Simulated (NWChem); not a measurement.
```
       SMILES            formula       geometry optimised at
-  ----------  -----------------  --------------------------
A    CO[Si]OC  C2H6O2Si, singlet  B3LYP/6-31G* (spherical d)
B    C=CB(O)O            C2H5BO2  B3LYP/6-31G* (spherical d)
C       CCCCO             C4H10O  B3LYP/6-31G* (spherical d)
D  O=C=NB(O)O            CH2BNO3               PBE0/def2-SVP
```

Q: Rank by static isotropic polarisability, lowest first, as NWChem gives it at PBE0/6-31+G*. Flexible species stand in one conformer each, which need not be the lowest.

A: D (39.5 bohr³), B (44.3 bohr³), C (52.3 bohr³), A (60.4 bohr³)
